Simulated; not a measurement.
# CsRb: the cost of one run

Method: DFT PBE, scalar-relativistic, plane waves, PAW.

## 1. The starting structure

The structure is cubic, space group F-43m (No. 216). Conventional cell: a = 8.361 Å, b = 8.361 Å, c = 8.361 Å, α = 90.00°, β = 90.00°, γ = 90.00°. Cs (site symmetry -43m) has 4 Rb at 3.62 Å as nearest neighbours. Rb (site symmetry -43m) is surrounded by 4 Cs at 3.62 Å.

As a file:

```
CELL_PARAMETERS angstrom
0.00000 4.18051 4.18051
4.18051 0.00000 4.18051
4.18051 4.18051 0.00000
ATOMIC_POSITIONS crystal
Cs 0.00000 0.00000 0.00000
Rb 0.75000 0.75000 0.75000
```

This is candidate A: zinc blende type (F-43m, No. 216).

(A quick probe on a coarse mesh, which set the mesh and smearing, is not shown.)

## 3. Full relaxation (candidate A)

Contents of input.yaml:

```yaml
crystal:
  lattice:
    - [0.0, 4.1805073775, 4.1805073775]
    - [4.1805073775, 0.0, 4.1805073775]
    - [4.1805073775, 4.1805073775, 0.0]
  atoms:
    - { symbol: Cs, position: [0.0, 0.0, 0.0] }
    - { symbol: Rb, position: [0.75, 0.75, 0.75] }
basis:
  ecutwfc: 420
kpoints:
  mp_grid: { grid: [12, 12, 12] }
hamiltonian:
  xc: pbe
scf:
  occupations: { method: gaussian, width: 0.1 }
output:
  forces: true
  stress: true
  eigenvalues: true
relax:
  adjacent_minimum: "off"
  f_tol: 0.01
  max_steps: 80
  cell: { stress_tol: 0.05 }
```

On the command line:

```
> dft run input.yaml --threads 1 --pin off --max-ram 2560MiB --backend cpu --events-out ev --progress --plain --runs-dir out
```

**Question.** How long does this run take on 1 thread of Intel Xeon Platinum 8488C (Sapphire Rapids), shared host, and how much memory does it need?

About 4.8 min, with a peak of 0.73 GiB.
